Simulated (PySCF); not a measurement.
# C₇H₈N₂: a tour of settings, part 2 of 2

PySCF 2.14.0. Atoms count from 0. Earlier steps stand in the parts before.

**4. Shielding tensors: PBE0/pcSseg-1 in chloroform**

The job: settings as JSON, then the geometry in Å.

```
{"job": {"kind": "nmr", "xc": "PBE0", "basis": "pcSseg-1", "solvent": "chloroform", "pop": false, "scf": {"damp": 0.1}}, "charge": 0, "multiplicity": 1}
C      2.829865     0.364239    -1.173741
C      2.155279    -0.379336    -0.521115
C      1.296614    -1.220480     0.295591
N      0.381124    -0.462572     1.120634
C     -0.542214     0.242815     0.650497
C     -1.459802     0.957647     1.585769
C     -0.850829     0.433921    -0.836861
C     -1.459972    -0.762972    -1.349833
N     -1.946543    -1.727555    -1.725989
H      3.449406     0.984007    -1.750759
H      0.750264    -1.913844    -0.360489
H      1.921266    -1.804375     0.980577
H     -1.406005     2.032492     1.416296
H     -1.183812     0.741526     2.613333
H     -2.486324     0.636564     1.410864
H      0.079717     0.617536    -1.383758
H     -1.535034     1.272414    -0.980926
```

With the program's defaults for keys left out, this is: GIAO PBE0/pcSseg-1 NMR shielding, non-relativistic, IEF-PCM chloroform.

What it wrote:

```text
damping 0.10 in the first 6 cycles
final grid: 143416 points
cycle   1  E = -380.3782954109  dE =  1.312e+00  |g| = 5.748e-01  |ddm| = 3.938e+00
cycle   2  E = -380.3017513940  dE =  7.654e-02  |g| = 8.470e-01  |ddm| = 1.276e+00
cycle   3  E = -380.0164763903  dE =  2.853e-01  |g| = 1.447e+00  |ddm| = 1.535e+00
cycle   4  E = -379.0903495606  dE =  9.261e-01  |g| = 2.396e+00  |ddm| = 3.219e+00
cycle   5  E = -377.6624602932  dE =  1.428e+00  |g| = 3.573e+00  |ddm| = 4.286e+00
cycle   6  E = -366.7362074505  dE =  1.093e+01  |g| = 6.811e+00  |ddm| = 1.394e+01
cycle   7  E = -349.5723956197  dE =  1.716e+01  |g| = 8.556e+00  |ddm| = 3.424e+01
cycle   8  E = -379.8109212968  dE = -3.024e+01  |g| = 1.587e+00  |ddm| = 3.152e+01
cycle   9  E = -379.5914425283  dE =  2.195e-01  |g| = 1.976e+00  |ddm| = 2.822e+00
cycle  10  E = -380.4357345474  dE = -8.443e-01  |g| = 3.133e-01  |ddm| = 1.524e+00
cycle  11  E = -380.4555767215  dE = -1.984e-02  |g| = 1.064e-01  |ddm| = 3.235e-01
cycle  12  E = -380.4578175180  dE = -2.241e-03  |g| = 2.594e-02  |ddm| = 1.148e-01
cycle  13  E = -380.4579511645  dE = -1.336e-04  |g| = 1.158e-02  |ddm| = 2.766e-02
cycle  14  E = -380.4579697932  dE = -1.863e-05  |g| = 7.198e-03  |ddm| = 1.144e-02
cycle  15  E = -380.4579801818  dE = -1.039e-05  |g| = 3.015e-03  |ddm| = 6.109e-03
cycle  16  E = -380.4579823515  dE = -2.170e-06  |g| = 3.360e-04  |ddm| = 2.899e-03
cycle  17  E = -380.4579823748  dE = -2.338e-08  |g| = 9.245e-05  |ddm| = 3.578e-04
cycle  18  E = -380.4579823769  dE = -2.044e-09  |g| = 2.443e-05  |ddm| = 1.079e-04
cycle  19  E = -380.4579823770  dE = -1.373e-10  |g| = 4.429e-06  |ddm| = 2.793e-05
converged SCF energy = -380.4579823770

GIAO shielding tensors (ppm)
atom      isotropic    diamagn.    paramagn.     s11        s22        s33       span
  0 C      106.786     255.711    -148.925     35.012     38.756    246.591    211.579
  1 C      101.614     268.897    -167.284      1.496      9.446    293.899    292.403
  2 C      146.665     248.349    -101.684    129.155    141.652    169.189     40.034
  3 N      -86.710     332.484    -419.194   -392.513   -110.284    242.665    635.178
  4 C       15.730     256.805    -241.076    -82.892      7.717    122.364    205.256
  5 C      153.323     248.973     -95.650    128.683    142.125    189.162     60.479
  6 C      167.209     253.137     -85.929    152.701    168.417    180.508     27.808
  7 C       64.374     261.649    -197.275    -50.137    -48.536    291.794    341.931
  8 N      -18.161     341.619    -359.780   -185.498   -170.993    302.008    487.506
  9 H       29.708      33.614      -3.906     24.431     24.834     39.858     15.428
 10 H       27.119      30.591      -3.472     23.937     26.583     30.838      6.902
 11 H       26.439      27.021      -0.582     21.831     25.612     31.873     10.042
 12 H       29.344      29.030       0.314     26.264     27.962     33.806      7.541
 13 H       29.525      29.254       0.271     25.690     27.897     34.988      9.297
 14 H       29.157      28.718       0.438     25.817     28.491     33.162      7.345
 15 H       27.278      31.297      -4.019     22.809     25.740     33.285     10.476
 16 H       28.402      29.465      -1.063     24.812     27.304     33.090      8.277
```

Wall time 38 s (1 thread of Arm Neoverse V1, shared host); peak memory 1 GiB.

Key values: δ C4 171.9, C7 123.2, C1 86.0, C0 80.8, H10 4.92, H15 3.86 ppm (means over like atoms).

**5. NMR shieldings: LDA/pcSseg-1 in chloroform**

Settings changed since step 4:

```diff
@@ -1,2 +1,2 @@
-{"job": {"kind": "nmr", "xc": "PBE0", "basis": "pcSseg-1", "solvent": "chloroform", "pop": false, "scf": {"damp": 0.1}}, "charge": 0, "multiplicity": 1}
+{"job": {"kind": "nmr", "xc": "LDA", "basis": "pcSseg-1", "solvent": "chloroform", "pop": true, "grid": 1, "scf": {"guess": "vsap"}}, "charge": 0, "multiplicity": 1}
 C      2.829865     0.364239    -1.173741
```

With the program's defaults for keys left out, this is: GIAO LDA/pcSseg-1 NMR shielding, non-relativistic, IEF-PCM chloroform.

What it wrote:

```text
final grid: 66280 points
cycle   1  E = -370.1609209245  dE =  5.798e+00  |g| = 4.652e+00  |ddm| = 2.521e+01
cycle   2  E = -338.2373013211  dE =  3.192e+01  |g| = 1.069e+01  |ddm| = 2.648e+01
cycle   3  E = -374.5531980247  dE = -3.632e+01  |g| = 3.504e+00  |ddm| = 8.374e+00
cycle   4  E = -376.6486614710  dE = -2.095e+00  |g| = 1.906e+00  |ddm| = 3.127e+00
cycle   5  E = -377.3038966938  dE = -6.552e-01  |g| = 9.566e-01  |ddm| = 2.160e+00
cycle   6  E = -377.4874106613  dE = -1.835e-01  |g| = 4.183e-01  |ddm| = 1.245e+00
cycle   7  E = -377.5000773202  dE = -1.267e-02  |g| = 3.385e-01  |ddm| = 4.704e-01
cycle   8  E = -377.5272419325  dE = -2.716e-02  |g| = 4.911e-02  |ddm| = 2.530e-01
cycle   9  E = -377.5277334506  dE = -4.915e-04  |g| = 2.098e-02  |ddm| = 5.373e-02
cycle  10  E = -377.5278233434  dE = -8.989e-05  |g| = 8.963e-03  |ddm| = 1.946e-02
cycle  11  E = -377.5278386204  dE = -1.528e-05  |g| = 3.427e-03  |ddm| = 9.298e-03
cycle  12  E = -377.5278412070  dE = -2.587e-06  |g| = 4.540e-04  |ddm| = 3.605e-03
cycle  13  E = -377.5278412538  dE = -4.675e-08  |g| = 1.117e-04  |ddm| = 5.516e-04
cycle  14  E = -377.5278412554  dE = -1.686e-09  |g| = 7.527e-05  |ddm| = 1.596e-04
cycle  15  E = -377.5278412564  dE = -9.787e-10  |g| = 3.909e-05  |ddm| = 7.381e-05
cycle  16  E = -377.5278412567  dE = -3.207e-10  |g| = 1.584e-05  |ddm| = 3.841e-05
converged SCF energy = -377.5278412567

GIAO shielding tensors (ppm)
atom      isotropic    diamagn.    paramagn.     s11        s22        s33       span
  0 C      100.058     256.326    -156.269     26.298     30.557    243.318    217.019
  1 C       94.002     269.047    -175.044     -8.274      0.296    289.986    298.260
  2 C      140.479     251.300    -110.821    120.977    135.570    164.889     43.912
  3 N      -95.867     333.988    -429.855   -409.794   -115.407    237.601    647.395
  4 C        8.576     257.889    -249.313    -83.156     -4.788    113.674    196.830
  5 C      147.476     250.703    -103.227    120.665    133.708    188.056     67.391
  6 C      163.200     255.505     -92.305    145.322    165.858    178.418     33.096
  7 C       60.522     260.796    -200.273    -54.221    -52.978    288.765    342.986
  8 N      -24.781     343.565    -368.346   -193.616   -177.709    296.983    490.599
  9 H       29.478      32.989      -3.511     24.349     24.747     39.337     14.987
 10 H       26.412      30.553      -4.141     23.325     25.918     29.992      6.667
 11 H       25.681      26.258      -0.577     21.125     25.063     30.856      9.731
 12 H       28.839      28.883      -0.044     25.852     27.546     33.119      7.268
 13 H       29.108      29.138      -0.030     25.526     27.373     34.424      8.898
 14 H       28.626      28.599       0.027     25.395     28.010     32.472      7.077
 15 H       26.648      31.376      -4.727     22.334     25.057     32.554     10.220
 16 H       27.769      29.190      -1.421     24.288     26.898     32.121      7.833
```

Wall time 17 s (1 thread of Arm Neoverse V1, shared host); peak memory 0.85 GiB.

In short: δ C4 175.5, C7 123.5, C1 90.0, C0 84.0, H10 5.20, H15 4.04 ppm (means over like atoms).

**6. Ultraviolet spectrum: LDA/def2-SVPD**

Settings changed since step 5:

```diff
@@ -1,2 +1,2 @@
-{"job": {"kind": "nmr", "xc": "LDA", "basis": "pcSseg-1", "solvent": "chloroform", "pop": true, "grid": 1, "scf": {"guess": "vsap"}}, "charge": 0, "multiplicity": 1}
+{"job": {"kind": "uv", "xc": "LDA", "basis": "def2-SVPD", "nstates": 1, "ntriplets": 0, "tda": false, "scf": {"conv": 1e-08}}, "charge": 0, "multiplicity": 1}
 C      2.829865     0.364239    -1.173741
```

With the program's defaults for keys left out, this is: TDDFT LDA/def2-SVPD, vertical, gas phase, core orbitals frozen in the response.

What it wrote:

```text
final grid: 143416 points
cycle   1  E = -377.1786715369  dE =  9.992e-01  |g| = 6.779e-01  |ddm| = 1.129e+01
cycle   2  E = -376.8142818232  dE =  3.644e-01  |g| = 1.411e+00  |ddm| = 5.610e+00
cycle   3  E = -377.2395776191  dE = -4.253e-01  |g| = 5.108e-01  |ddm| = 3.540e+00
cycle   4  E = -377.2993951612  dE = -5.982e-02  |g| = 6.850e-02  |ddm| = 6.587e-01
cycle   5  E = -377.2999295170  dE = -5.344e-04  |g| = 5.153e-02  |ddm| = 1.757e-01
cycle   6  E = -377.3004932252  dE = -5.637e-04  |g| = 1.731e-02  |ddm| = 1.103e-01
cycle   7  E = -377.3005591279  dE = -6.590e-05  |g| = 5.185e-03  |ddm| = 3.306e-02
cycle   8  E = -377.3005639535  dE = -4.826e-06  |g| = 2.961e-03  |ddm| = 1.430e-02
cycle   9  E = -377.3005660945  dE = -2.141e-06  |g| = 4.810e-04  |ddm| = 5.266e-03
cycle  10  E = -377.3005661475  dE = -5.296e-08  |g| = 1.467e-04  |ddm| = 1.180e-03
cycle  11  E = -377.3005661523  dE = -4.814e-09  |g| = 5.665e-05  |ddm| = 4.518e-04
converged SCF energy = -377.3005661523

Static polarisability (au): isotropic 94.502, principal 85.271 90.936 107.297

Singlet excitations
state   eV       nm        f      main configurations
  1   4.3592    284.4   0.00283   H->L 0.98
```

Run time: 32 s. Hardware: 1 thread of Arm Neoverse V1, shared host; peak memory 0.88 GiB.

This run: HOMO -6.13 eV, LUMO -2.08 eV; lowest singlet 4.36 eV.

**7. Comparing the runs: NMR shifts**

Shifts (ppm) of some atoms, chosen among heavy atoms and hydrogens apart, means over like atoms, with basis size and wall time:

```
                        run     C4     C7    C1    C0    C5   H15    H9  functions  time
              PBE0/pcSseg-1  167.9  118.5  85.0  79.1  33.3  3.58  1.68        193  28 s
PBE0/pcSseg-1 in chloroform  171.9  123.2  86.0  80.8  34.3  3.86  1.99        193  38 s
 LDA/pcSseg-1 in chloroform  175.5  123.5  90.0  84.0  36.6  4.04  1.77        193  17 s
```

**8. Comparing the runs: electronic excitations**

Excitations and ground-state properties, with basis size and wall time:

```
           run  lowest singlet (eV)  brightest (eV)      f  gap (eV)  α (Å³)  μ (D)  functions  time
PBE0/def2-SVPD                 4.84            6.47  0.036      6.63   13.29   3.47        244  50 s
 LDA/def2-SVPD                 4.36            4.36  0.003      4.05   14.00   3.48        244  32 s
```

**9. Outcome**

What follows sums up all 2 parts.

| quantity | value |
| --- | --- |
| 13C shifts against TMS (PBE0/pcSseg-1) | 167.9, 118.5, 85.0, 79.1, 40.6, 33.3, 20.0 ppm |
| 1H shifts against TMS (PBE0/pcSseg-1, means over atoms taken as alike) | 4.91, 3.58, 2.27, 1.68 ppm |
| 15N shifts against NH3 (PBE0/pcSseg-1) | 365.4, 301.4 ppm |
| lowest singlet (PBE0/def2-SVPD) | 4.84 eV (256 nm), f = 0.001 |
| brightest single state of those computed | state 3, 6.47 eV, f = 0.036 |
| lowest triplet | 4.10 eV |
| range of the shift of C7 (PBE0/pcSseg-1 runs) | 118.5 to 123.2 ppm |
| range of the lowest singlet | 4.36 to 4.84 eV |

**Reading.** Single values in the summary come from the first sound run of each kind (PBE0/pcSseg-1; PBE0/def2-SVPD), which need not be the best level. H10, H11 (mean) (hydrogen on a propargylic sp3 CH2 bonded to N) lies farthest downfield among hydrogen, at 4.91 ppm; its carbon carries N, hence the downfield position. At PBE0/pcSseg-1: The widest tensor belongs to N3: span 665 ppm, with a paramagnetic part of -429 ppm. The lowest singlet, at 4.84 eV, is HOMO→LUMO 0.95 and is weak; of the 6 states computed, the strongest absorption comes from state 3 at 6.47 eV. The lowest triplet lies 0.74 eV below the lowest singlet (triplets in Tamm-Dancoff, singlets in full TDDFT). At one level, PBE0/pcSseg-1: Among the atoms with a shift in every run: In ppm, C7 moves most: its shift spreads over 4.7 ppm, from 118.5 (PBE0/pcSseg-1) to 123.2 (PBE0/pcSseg-1 in chloroform). Each shift counts from a reference computed in the same medium, and that reference moves with the solvent too, so shifts and shieldings show the solvent's effect differently. The lowest singlet runs from 4.36 eV (LDA/def2-SVPD) to 4.84 eV (PBE0/def2-SVPD), while the orbital gap spans 4.05 to 6.63 eV: the excitation energy moves far less from run to run than the orbital gap does. The lowest state need not be the same one in every run. The runs solved for a few states only, so the brightest column depends on that window.
